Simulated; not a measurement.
# GeCl2: the cost of one run

Computed with an electronic-structure code (DFT PBE+D3(BJ), scalar-relativistic, plane waves, PAW, unless a step's input says otherwise).

## Step 1: The system as given

Symmetry: P-6m2, No. 187, hexagonal system. The conventional cell has a = 2.884 Å, b = 2.884 Å, c = 32.000 Å, α = 90.00°, β = 90.00°, γ = 120.00°. Ge (site symmetry -6m2) is surrounded by 6 Cl at 2.15 Å. Cl (site symmetry 3m) is surrounded by 3 Ge at 2.15 Å.

Structure file:

```cif
data_structure
_symmetry_space_group_name_H-M 'P 1'
_symmetry_Int_Tables_number 1
_cell_length_a 2.8838
_cell_length_b 2.8838
_cell_length_c 32.0000
_cell_angle_alpha 90.000
_cell_angle_beta 90.000
_cell_angle_gamma 120.000
_cell_volume 230.46
loop_
_atom_site_label
_atom_site_type_symbol
_atom_site_fract_x
_atom_site_fract_y
_atom_site_fract_z
_atom_site_occupancy
Ge1 Ge 0.00000 0.00000 0.50000 1
Cl1 Cl 0.33333 0.66667 0.54230 1
Cl2 Cl 0.33333 0.66667 0.45770 1
```

## Step 2: A first look at the start

The sheet is isolated along c: the input cuts the Coulomb interaction between periodic copies.

The input, input.yaml:

```yaml
crystal:
  lattice:
    - [2.8837712, 0.0, 0.0]
    - [-1.4418856, 2.4974191179, 0.0]
    - [0.0, 0.0, 32.0]
  atoms:
    - { symbol: Ge, position: [0.0, 0.0, 0.5] }
    - { symbol: Cl, position: [0.3333333333, 0.6666666667, 0.5423023007] }
    - { symbol: Cl, position: [0.3333333333, 0.6666666667, 0.4576976993] }
  periodic: [true, true, false]
basis:
  ecutwfc: 420
kpoints:
  mp_grid: { grid: [9, 9, 1] }
hamiltonian:
  xc: pbe
  dispersion: d3bj
scf:
  occupations: { method: gaussian, width: 0.1 }
output:
  forces: true
  stress: true
  eigenvalues: true
```

What time and memory should one allow on 1 thread of an Arm CPU, shared host?

About 7 s, with a peak of 0.37 GiB.
